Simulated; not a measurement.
# TmO4: a trial structure relaxed, part 2 of 2

Aim: relax a trial structure of TmO4 and see where it ends.

DFT PBE, scalar-relativistic, plane waves, PAW; 4f electrons in the core of a trivalent norm-conserving potential. The steps go on from the part before.

## (4) Full relaxation

The end of the coarse run is made exact in the group found at a tolerance of 0.06 Å and reduced to its primitive cell.

The input, input.yaml:

```yaml
crystal:
  lattice:
    - [0.0, 3.0178789685, 3.0178789685]
    - [3.0178789685, 0.0, 3.0178789685]
    - [3.0178789685, 3.0178789685, 0.0]
  atoms:
    - { symbol: Tm, position: [0.5, 0.5, 0.5] }
    - { symbol: O, position: [0.8752898494, 0.3741304519, 0.8752898494] }
    - { symbol: O, position: [0.8752898494, 0.8752898494, 0.8752898494] }
    - { symbol: O, position: [0.3741304519, 0.8752898494, 0.8752898494] }
    - { symbol: O, position: [0.8752898494, 0.8752898494, 0.3741304519] }
basis:
  ecutwfc: 690
kpoints:
  mp_grid: { grid: [12, 12, 12] }
hamiltonian:
  xc: pbe
  pseudopotentials:
    kind: paw
    paw: { Tm: "pseudopotentials/pbe/nc/lanthanide_3plus/Tm.nc.paw" }
scf:
  occupations: { method: gaussian, width: 0.1 }
output:
  forces: true
  stress: true
  eigenvalues: true
  write_density: true
  write_potential: true
  elf: true
  volumetric_format: npy
relax:
  adjacent_minimum: "off"
  f_tol: 0.01
  max_steps: 80
  cell: { stress_tol: 0.05 }
```

The run is started by

```bash
> dft run input.yaml --threads 1 --pin off --max-ram 2560MiB --backend cpu --events-out ev --progress --plain --runs-dir out
```

What it wrote, cut to the lines that bear on the results:

```text
Warning: RAYON_NUM_THREADS=1 ignored (pool sized by the plan → 1); use --threads N
Tm: read from a norm-conserving record beside PAW files; such a site has no one-centre terms, and under a hybrid no exact exchange with its core (scaled_semilocal), whatever hamiltonian.pseudopotentials.frozen_core_exchange says
[...]
Pseudopotentials: kind: paw
Pseudopotential: Tm, nc, valence charge 11, recommended cutoff 680.284656 eV (normal), <dir>
Pseudopotential: O, paw, valence charge 6, recommended cutoff 420 eV (normal), O.paw
Functional definition: PBE
[...]
Crystal: 5 atoms, lattice volume = 54.971 Å³
Basis set: ecut = 690 eV, 2229 PW (Γ), exchange–correlation on 80×80×80 points (8 copies of the dense FFT grid, shifted against one another)
Bands: 23, of which v1, the nominal top of the filled ones, is band 18 counted from 1 (17 counted from 0)
Symmetry: 24 space group operations
[...]
        0.000000      -0.008172      -0.000000
        0.000000      -0.000000      -0.008172
  P = ⅓ Tr σ = -0.0082 GPa (-0.082 kbar)
--- Band table (eV; the first three rows and the last of 72) ---
[... band rows left out ...]
[...]
--- Relaxed structure (2 steps of the walk, 2 accepted, 1 SCFs on fresh bases) ---
  F+E_penalty+E_count = -3510.49359373 eV   max|allowed force component| = 5.254e-4 eV/Å   (the final SCF, on the basis selected at the relaxed cell)
  cell:  # Å, volume = 54.8469 Å³
    - [-1.2228892878949417e-33, 3.0156018442048134, 3.0156018442048134]
    - [3.0156018442048134, -2.6495934571057068e-33, 3.0156018442048134]
    - [3.0156018442048134, 3.0156018442048134, -3.8724827450006484e-33]
  atoms:
    - { symbol: Tm, position: [0.5, 0.5, 0.5] }
    - { symbol: O, position: [0.875285163596983, 0.37414450920905085, 0.875285163596983] }
    - { symbol: O, position: [0.875285163596983, 0.875285163596983, 0.875285163596983] }
    - { symbol: O, position: [0.37414450920905085, 0.875285163596983, 0.875285163596983] }
    - { symbol: O, position: [0.875285163596983, 0.875285163596983, 0.37414450920905085] }
```

Wall time 64 s (1 thread of Intel Xeon at 2.70GHz, shared host); peak memory 0.46 GiB.

Step by step:

```csv
step,E - E(step 1) (eV/cell),largest force component (eV/Å),pressure (GPa),volume (Å³)
1,0.0000,0.0019,-0.33,54.97
2,-0.0003,0.0005,0.00,54.85
3,-0.0001,0.0005,-0.01,54.85
```

Step 1 is the start. Step 3 repeats the geometry before it on a plane-wave basis chosen anew for that cell, so its energy need not be comparable with the rows above.

Lengths and angles in the start's conventional setting:

|  | before | after | change |
| --- | --- | --- | --- |
| a (Å) | 6.036 | 6.031 | -0.1 % |
| b (Å) | 6.036 | 6.031 | -0.1 % |
| c (Å) | 6.036 | 6.031 | -0.1 % |
| volume (Å³/atom) | 10.99 | 10.97 | -0.2 % |
| shortest distance (Å) | 2.129 | 2.127 | -0.1 % |
| space group (0.01 Å) | F-43m | F-43m | same |

Forces and stress were held to the start's 24 operations: a distortion of lower symmetry was not tested.

Axes a, b and c in the maps are those of this run's conventional cell (a, b, c = 6.031, 6.031, 6.031 Å).

Density in a lattice plane of the grid's cell (edges 6.03 and 6.03 Å, at 0.125 of the third edge), which holds O.

Ten even steps from ' ' (0.02 e/Å³) to '@' (7.04 e/Å³):
```
                      ......          ::==++--..
..                                  ..--%%@@##--
..                                  ..--##@@%%--
                                      ..--++==::
                            ....          ....  
                          ::==++--..            
                        ..--%%@@##--..          
                        ..--##@@%%--..          
....                      ..--++==::          ..
::::..            ..          ..            ..::
....          ::==++--..                      ..
            ..--%%@@##--..                      
            ..--##@@%%--..                      
              ..--++==::                        
    ....          ....                          
  ::==++--..                                    
..--%%@@##--..                                  
..--##@@%%--..                                  
  ..--++==::          ......                    
      ..            ..::::::..            ..    
```
Columns run along the first of these edges and rows up along the second, over one cell in 24 and 20 even steps from the bottom left corner. Atoms in the plane (fractional): O at (0.38, 0.38), O at (0.88, 0.88), O at (0.12, 0.12), O at (0.62, 0.62).

ELF in the same plane.

Ten even steps from ' ' (0.01) to '@' (0.86):
```
==....----::..    ::**%%@@%%++..  --%%@@@@%%%%##
##--              ..--++++==..    ==@@@@##++##@@
%%==..                ....        --##%%##++##@@
%%--..                  ..::::--::..==##%%@@@@@@
==..                  ..==##%%%%**--..--**%%%%##
..                  ..--%%@@@@%%%%##==..::--::::
....                ..==%%@@##++##@@##--        
++++--..              --##%%##++##@@@@==    ..==
@@%%**::    ..::----....==##%%%%@@@@%%--  ..++%%
@@@@##::  ..==##%%%%**--..--**%%%%##==..  --##@@
@@%%++..  --%%@@@@%%%%##==....----::..    ::**%%
++==..    ==@@@@##++##@@##--              ..--++
..        --##%%##++##@@%%==..                ..
..::::--::..==##%%@@@@@@%%--..                  
==##%%%%**--..--**%%%%##==..                  ..
%%@@@@%%%%##==..::--::::..                  ..--
%%@@##++##@@##--        ....                ..==
##%%##++##@@@@==    ..==++++--..              --
==##%%%%@@@@%%--  ..++%%@@%%**::    ..::----....
..--**%%%%##==..  --##@@@@@@##::  ..==##%%%%**--
```
Columns run along the first of these edges and rows up along the second, over one cell in 24 and 20 even steps from the bottom left corner. Atoms in the plane (fractional): O at (0.38, 0.38), O at (0.88, 0.88), O at (0.12, 0.12), O at (0.62, 0.62).

Both are smooth fields of the valence electrons: close to the nuclei they are not physical.

Outside the cores ELF peaks at 0.87 in the shell around O, 0.6 Å from O; 0.87 beside O, off the lines to its neighbours, 0.6 Å from O.

## (5) Results

The summary covers parts 1 to 2. Changes of volume or cell count from the first structure of part 1.

| quantity | value |
| --- | --- |
| symmetry at the end (tolerance 0.05 Å) | space group F-43m (No. 216) |
| conventional cell | a = 6.031 Å, b = 6.031 Å, c = 6.031 Å, α = 90.00°, β = 90.00°, γ = 90.00° |
| volume | 10.97 Å³/atom |
| energy over the elements (uncorrected; H, N, O, F and Cl as molecules) | -0.55 eV/atom |
| gap on the mesh | none (metal) |

What this shows: The space group F-43m (No. 216) is kept, and the volume per atom shrinks by 17.1 % from the first guess. It lies below the elements, which doesn't yet make it stable: competing phases were not computed in this session. No finished test with a distortion of lower symmetry is shown, so the end may be a saddle point. Spin-orbit coupling is left out for Tm. The final runs have no spin polarisation, so a magnetic state may lie lower. The lanthanide's 4f electrons sit in the core of its potential, so it is trivalent by construction and shows no f bands or moments.

